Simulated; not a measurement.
# C6H5NO2S: geometry at several levels, part 2 of 2

Wanted for C6H5NO2S: geometry at several levels.

Gaussian bases. Earlier steps stand in the parts before.

## Step 4: Relaxation, HF/6-31G*

File input.yaml:

```yaml
crystal:
  periodic: [false, false, false]
  atoms:
    - { symbol: O, position_ang: [2.98882552, -1.4510835, -0.20663049] }
    - { symbol: "N", position_ang: [2.5556117, -0.31043671, -0.03305243] }
    - { symbol: O, position_ang: [3.24911876, 0.69561359, 0.12620168] }
    - { symbol: C, position_ang: [1.09018559, -0.13529692, -0.01479924] }
    - { symbol: C, position_ang: [0.55477162, 1.14713882, 0.17302244] }
    - { symbol: C, position_ang: [-0.83104677, 1.30990085, 0.18924659] }
    - { symbol: C, position_ang: [-1.68450276, 0.19333451, 0.01896016] }
    - { symbol: S, position_ang: [-3.42547691, 0.48768593, 0.0533124] }
    - { symbol: C, position_ang: [-1.12095873, -1.09018171, -0.16869503] }
    - { symbol: C, position_ang: [0.2654754, -1.25546615, -0.18596244] }
    - { symbol: H, position_ang: [1.24012019, 1.99521397, 0.30333363] }
    - { symbol: H, position_ang: [-1.26106064, 2.31221253, 0.33509238] }
    - { symbol: H, position_ang: [-3.80473168, -0.80585226, -0.14029009] }
    - { symbol: H, position_ang: [-1.77285494, -1.96649381, -0.30230617] }
    - { symbol: H, position_ang: [0.72989364, -2.24018915, -0.32993337] }
basis:
  gaussian: { orbitals: "6-31G*" }
hamiltonian:
  xc: hf
relax:
  f_tol: 0.004
  max_steps: 150
```

Command:

```
dft run input.yaml --threads 4 --pin off --max-ram 10240MiB --backend cpu --events-out ev --progress --plain --runs-dir out
```

Output, shortened:

```text
Warning: RAYON_NUM_THREADS=4 ignored (pool sized by the plan → 4); use --threads N
[...]
Functional definition: HF
[...]
1775 factors; integrals over basis functions are off by at most 5.9e-4 eV
[...]
mean field -22630.90111603 eV, -831.6702762385 hartree, gradient 2.9e-5 eV, S^2 0.000000; 0 other end points of the search recorded, 0 dependent functions left out
[...]
reference -22630.90111603 eV, -831.6702762385 hartree; 40, 40 occupied and 124, 124 virtual orbitals, 1775 factors
relax step   1: F+E_penalty+E_count = -22630.90111603 eV  Δ(F+E_penalty+E_count) = +0.000e0 eV  max|allowed force component| = 3.193e0 eV/Å  Δτ_max = 0.0000 Å  (43 SCF iters, accepted)
[...]
relax step   6: F+E_penalty+E_count = -22631.19276609 eV  Δ(F+E_penalty+E_count) = -3.014e-6 eV  max|allowed force component| = 4.114e-3 eV/Å  Δτ_max = 0.0010 Å  (29 SCF iters, accepted)
[...]
Atom 5 at    -0.815998     1.287167     0.186717 Å, force    -0.000503     0.000621     0.000795 eV/Å
Atom 6 at    -1.652163     0.186492     0.018304 Å, force     0.000016    -0.001578    -0.000953 eV/Å
Atom 7 at    -3.401591     0.472282     0.051274 Å, force    -0.000175     0.000671     0.000472 eV/Å
Atom 8 at    -1.100517    -1.076690    -0.166900 Å, force     0.000827     0.000545    -0.000613 eV/Å
Atom 9 at     0.270935    -1.240933    -0.184199 Å, force    -0.000254    -0.000640     0.001444 eV/Å
Atom 10 at     1.206098     1.970045     0.299444 Å, force    -0.000042     0.000141     0.000093 eV/Å
Atom 11 at    -1.234775     2.265974     0.330271 Å, force    -0.000185     0.000144    -0.000071 eV/Å
Atom 12 at    -3.789984    -0.779020    -0.137251 Å, force     0.000264     0.000051     0.000016 eV/Å
Atom 13 at    -1.732527    -1.934933    -0.298082 Å, force    -0.000167     0.000250    -0.000122 eV/Å
Atom 14 at     0.706243    -2.209245    -0.326166 Å, force    -0.000044     0.000022    -0.000173 eV/Å
Dipole moment:    -0.919964    -0.088642    -0.018157 e Å
```

It took 23 s on 4 threads of Arm Neoverse V1, shared host; peak memory 0.52 GiB.

Relaxation path:

```
step  energy from step 1 (eV)  largest force component (eV/Å)
   1                   0.0000                          3.1928
   2                  -0.2796                          0.5656
   3                  -0.2910                          0.0943
   4                  -0.2915                          0.0897
   5                  -0.2916                          0.0174
   6                  -0.2916                          0.0041
   7                  -0.2917                          0.0016
```

Step 1 is the start.

Before: Bond lengths (14 of 15 bonds, heavy atoms first): O1–N2 1.232 Å, N2–O3 1.232 Å, N2–C4 1.476 Å, C4–C5 1.402 Å, C5–C6 1.395 Å, C6–C7 1.416 Å, C7–S8 1.766 Å, C7–C9 1.414 Å, C4–C10 1.402 Å, C9–C10 1.396 Å, C5–H11 1.098 Å, C6–H12 1.100 Å, S8–H13 1.362 Å, C9–H14 1.100 Å. Angles (14 of 22 angles, heavy atoms first): O1–N2–O3 125.2°, O1–N2–C4 117.4°, O3–N2–C4 117.4°, N2–C4–C5 119.3°, N2–C4–C10 119.2°, C5–C4–C10 121.5°, C4–C5–C6 119.2°, C5–C6–C7 120.4°, C6–C7–S8 117.4°, C6–C7–C9 119.4°, S8–C7–C9 123.1°, C7–C9–C10 120.3°, C4–C10–C9 119.2°, C4–C5–H11 118.9°.

After: Bond lengths (14 of 15 bonds, heavy atoms first): O1–N2 1.194 Å, N2–O3 1.194 Å, N2–C4 1.454 Å, C4–C5 1.384 Å, C5–C6 1.379 Å, C6–C7 1.392 Å, C7–S8 1.773 Å, C7–C9 1.391 Å, C4–C10 1.382 Å, C9–C10 1.381 Å, C5–H11 1.071 Å, C6–H12 1.074 Å, S8–H13 1.324 Å, C9–H14 1.074 Å. Angles (14 of 22 angles, heavy atoms first): O1–N2–O3 124.7°, O1–N2–C4 117.7°, O3–N2–C4 117.7°, N2–C4–C5 119.2°, N2–C4–C10 119.2°, C5–C4–C10 121.6°, C4–C5–C6 119.0°, C5–C6–C7 120.3°, C6–C7–S8 117.6°, C6–C7–C9 119.7°, S8–C7–C9 122.7°, C7–C9–C10 120.2°, C4–C10–C9 119.1°, C4–C5–H11 120.1°.

## Step 5: Relaxation, LDA/def2-SVP

Changes to input.yaml since step 4:

```diff
@@ -19,5 +19,5 @@
 basis:
-  gaussian: { orbitals: "6-31G*" }
+  gaussian: { orbitals: def2-SVP }
 hamiltonian:
-  xc: hf
+  xc: lda
 relax:
```

Command:

```
dft run input.yaml --threads 4 --pin off --max-ram 10240MiB --backend cpu --events-out ev --progress --plain --runs-dir out
```

Output, shortened:

```text
Warning: RAYON_NUM_THREADS=4 ignored (pool sized by the plan → 4); use --threads N
[...]
Functional definition: SPW92
[...]
1901 factors; their error is unknown
[...]
mean field -22573.09113771 eV, -829.5457987202 hartree, gradient 4.4e-5 eV, S^2 0.000000; 0 other end points of the search recorded, 0 dependent functions left out
[...]
reference -22573.09116657 eV, -829.5457997806 hartree; 40, 40 occupied and 129, 129 virtual orbitals, 1901 factors
relax step   1: F+E_penalty+E_count = -22573.09113771 eV  Δ(F+E_penalty+E_count) = +0.000e0 eV  max|allowed force component| = 9.115e-1 eV/Å  Δτ_max = 0.0000 Å  (37 SCF iters, accepted)
[...]
relax step   5: F+E_penalty+E_count = -22573.13828126 eV  Δ(F+E_penalty+E_count) = -1.697e-5 eV  max|allowed force component| = 4.800e-3 eV/Å  Δτ_max = 0.0022 Å  (37 SCF iters, accepted)
[...]
Atom 5 at    -0.823641     1.303189     0.189104 Å, force     0.000299     0.000030     0.000106 eV/Å
Atom 6 at    -1.671091     0.193952     0.019266 Å, force    -0.000249     0.000185    -0.000062 eV/Å
Atom 7 at    -3.391750     0.484853     0.053420 Å, force    -0.000078    -0.000666    -0.000169 eV/Å
Atom 8 at    -1.113682    -1.081933    -0.167890 Å, force    -0.000259     0.000003    -0.000082 eV/Å
Atom 9 at     0.262339    -1.247398    -0.185166 Å, force    -0.000528    -0.000173    -0.000106 eV/Å
Atom 10 at     1.254710     1.979645     0.301162 Å, force    -0.000140     0.000086     0.000014 eV/Å
Atom 11 at    -1.259064     2.306924     0.336281 Å, force     0.000126     0.000015     0.000108 eV/Å
Atom 12 at    -3.762114    -0.814175    -0.142334 Å, force     0.000083     0.000484     0.000097 eV/Å
Atom 13 at    -1.773451    -1.957105    -0.301893 Å, force     0.000148    -0.000092     0.000079 eV/Å
Atom 14 at     0.744244    -2.228657    -0.328842 Å, force     0.000276     0.000102    -0.000001 eV/Å
Dipole moment:    -0.971886    -0.070060    -0.015718 e Å
```

Wall time 14 s (4 threads of Arm Neoverse V1, shared host); peak memory 0.25 GiB.

Step by step:

| step | energy from step 1 (eV) | largest force component (eV/Å) |
| --- | --- | --- |
| 1 | 0.0000 | 0.9115 |
| 2 | -0.0425 | 0.2472 |
| 3 | -0.0469 | 0.0944 |
| 4 | -0.0471 | 0.0210 |
| 5 | -0.0471 | 0.0048 |
| 6 | -0.0471 | 0.0007 |

Step 1 is the start.

Before: Bond lengths (14 of 15 bonds, heavy atoms first): O1–N2 1.232 Å, N2–O3 1.232 Å, N2–C4 1.476 Å, C4–C5 1.402 Å, C5–C6 1.395 Å, C6–C7 1.416 Å, C7–S8 1.766 Å, C7–C9 1.414 Å, C4–C10 1.402 Å, C9–C10 1.396 Å, C5–H11 1.098 Å, C6–H12 1.100 Å, S8–H13 1.362 Å, C9–H14 1.100 Å. Angles (14 of 22 angles, heavy atoms first): O1–N2–O3 125.2°, O1–N2–C4 117.4°, O3–N2–C4 117.4°, N2–C4–C5 119.3°, N2–C4–C10 119.2°, C5–C4–C10 121.5°, C4–C5–C6 119.2°, C5–C6–C7 120.4°, C6–C7–S8 117.4°, C6–C7–C9 119.4°, S8–C7–C9 123.1°, C7–C9–C10 120.3°, C4–C10–C9 119.2°, C4–C5–H11 118.9°.

After: Bond lengths (14 of 15 bonds, heavy atoms first): O1–N2 1.220 Å, N2–O3 1.220 Å, N2–C4 1.454 Å, C4–C5 1.391 Å, C5–C6 1.385 Å, C6–C7 1.406 Å, C7–S8 1.745 Å, C7–C9 1.405 Å, C4–C10 1.391 Å, C9–C10 1.386 Å, C5–H11 1.103 Å, C6–H12 1.104 Å, S8–H13 1.365 Å, C9–H14 1.104 Å. Angles (14 of 22 angles, heavy atoms first): O1–N2–O3 125.4°, O1–N2–C4 117.3°, O3–N2–C4 117.3°, N2–C4–C5 119.1°, N2–C4–C10 119.0°, C5–C4–C10 121.8°, C4–C5–C6 119.0°, C5–C6–C7 120.3°, C6–C7–S8 117.4°, C6–C7–C9 119.6°, S8–C7–C9 123.0°, C7–C9–C10 120.3°, C4–C10–C9 119.0°, C4–C5–H11 118.2°.

## Step 6: Relaxation, PBE-D4/def2-SVP

Changes to input.yaml since step 5:

```diff
@@ -21,3 +21,4 @@
 hamiltonian:
-  xc: lda
+  xc: pbe
+  dispersion: d4
 relax:
```

Command:

```
dft run input.yaml --threads 4 --pin off --max-ram 10240MiB --backend cpu --events-out ev --progress --plain --runs-dir out
```

Output, shortened:

```text
Warning: RAYON_NUM_THREADS=4 ignored (pool sized by the plan → 4); use --threads N
[...]
[... 1 set-up line as earlier in the session ...]
[...]
1901 factors; their error is unknown
[...]
mean field -22690.20114511 eV, -833.8495121122 hartree, gradient 3.7e-5 eV, S^2 0.000000; 0 other end points of the search recorded, 0 dependent functions left out
[...]
reference -22690.20117620 eV, -833.8495132545 hartree; 40, 40 occupied and 129, 129 virtual orbitals, 1901 factors
relax step   1: F+E_penalty+E_count = -22690.68977545 eV  Δ(F+E_penalty+E_count) = +0.000e0 eV  max|allowed force component| = 6.102e-3 eV/Å  Δτ_max = 0.0000 Å  (37 SCF iters, accepted)
[...]
relax step   2: F+E_penalty+E_count = -22690.68978112 eV  Δ(F+E_penalty+E_count) = -5.673e-6 eV  max|allowed force component| = 4.502e-3 eV/Å  Δτ_max = 0.0010 Å  (38 SCF iters, accepted)
[...]
Atom 5 at    -0.831154     1.309930     0.189499 Å, force     0.000513     0.000673     0.000460 eV/Å
Atom 6 at    -1.684456     0.193385     0.018937 Å, force     0.000544     0.000137     0.000743 eV/Å
Atom 7 at    -3.425518     0.487571     0.053209 Å, force    -0.000934     0.000152     0.000146 eV/Å
Atom 8 at    -1.121125    -1.090165    -0.168696 Å, force     0.001147    -0.001071    -0.000680 eV/Å
Atom 9 at     0.265377    -1.255380    -0.185987 Å, force    -0.000480    -0.000209    -0.000688 eV/Å
Atom 10 at     1.240016     1.995083     0.302674 Å, force     0.000410     0.000405     0.000659 eV/Å
Atom 11 at    -1.261388     2.312052     0.336351 Å, force     0.000218    -0.000293    -0.000854 eV/Å
Atom 12 at    -3.804351    -0.805855    -0.140820 Å, force    -0.000235    -0.000151    -0.000054 eV/Å
Atom 13 at    -1.773538    -1.966183    -0.302232 Å, force     0.000226     0.000530    -0.000175 eV/Å
Atom 14 at     0.729974    -2.239951    -0.330207 Å, force     0.000422    -0.000532     0.000375 eV/Å
Dipole moment:    -0.948908    -0.066725    -0.014937 e Å
```

Run time: 13 s. Hardware: 4 threads of Arm Neoverse V1, shared host; peak memory 0.26 GiB.

The steps of the relaxation:

```
step  energy from step 1 (eV)  largest force component (eV/Å)
   1                   0.0000                          0.0061
   2                   0.0000                          0.0045
   3                   0.0000                          0.0033
```

Step 1 is the start.

Before: Bond lengths (14 of 15 bonds, heavy atoms first): O1–N2 1.232 Å, N2–O3 1.232 Å, N2–C4 1.476 Å, C4–C5 1.402 Å, C5–C6 1.395 Å, C6–C7 1.416 Å, C7–S8 1.766 Å, C7–C9 1.414 Å, C4–C10 1.402 Å, C9–C10 1.396 Å, C5–H11 1.098 Å, C6–H12 1.100 Å, S8–H13 1.362 Å, C9–H14 1.100 Å. Angles (14 of 22 angles, heavy atoms first): O1–N2–O3 125.2°, O1–N2–C4 117.4°, O3–N2–C4 117.4°, N2–C4–C5 119.3°, N2–C4–C10 119.2°, C5–C4–C10 121.5°, C4–C5–C6 119.2°, C5–C6–C7 120.4°, C6–C7–S8 117.4°, C6–C7–C9 119.4°, S8–C7–C9 123.1°, C7–C9–C10 120.3°, C4–C10–C9 119.2°, C4–C5–H11 118.9°.

After: Bond lengths (14 of 15 bonds, heavy atoms first): O1–N2 1.232 Å, N2–O3 1.232 Å, N2–C4 1.476 Å, C4–C5 1.402 Å, C5–C6 1.395 Å, C6–C7 1.416 Å, C7–S8 1.766 Å, C7–C9 1.414 Å, C4–C10 1.401 Å, C9–C10 1.396 Å, C5–H11 1.098 Å, C6–H12 1.100 Å, S8–H13 1.362 Å, C9–H14 1.100 Å. Angles (14 of 22 angles, heavy atoms first): O1–N2–O3 125.1°, O1–N2–C4 117.4°, O3–N2–C4 117.4°, N2–C4–C5 119.3°, N2–C4–C10 119.2°, C5–C4–C10 121.5°, C4–C5–C6 119.2°, C5–C6–C7 120.3°, C6–C7–S8 117.4°, C6–C7–C9 119.5°, S8–C7–C9 123.1°, C7–C9–C10 120.3°, C4–C10–C9 119.2°, C4–C5–H11 118.9°.

## Step 7: The levels compared

```tsv
level	O1–N2 (Å)	N2–O3 (Å)	N2–C4 (Å)	rotational constants (MHz)	dipole (D)	CPU time
HF/STO-3G	1.2790	1.2788	1.5036	3860.2, 565.43, 493.19	4.23	28 s
HF/6-31G*	1.1943	1.1940	1.4540	4026.3, 581.58, 508.18	4.44	86 s
LDA/def2-SVP	1.2203	1.2201	1.4536	3917.2, 582.08, 506.78	4.68	51 s
PBE-D4/def2-SVP	1.2324	1.2322	1.4762	3865.8, 569.11, 496.08	4.57	47 s
```

Constants are for the commonest isotopes at the equilibrium geometry; times are CPU times of the relaxations.

## Step 8: Summary of results

This closing draws on all 2 parts.

```
                quantity    value
O1–N2 at PBE-D4/def2-SVP  1.232 Å
N2–O3 at PBE-D4/def2-SVP  1.232 Å
N2–C4 at PBE-D4/def2-SVP  1.476 Å
```

In words: The O–N distance spreads over 0.085 Å, from HF/6-31G* (shortest) to HF/STO-3G.
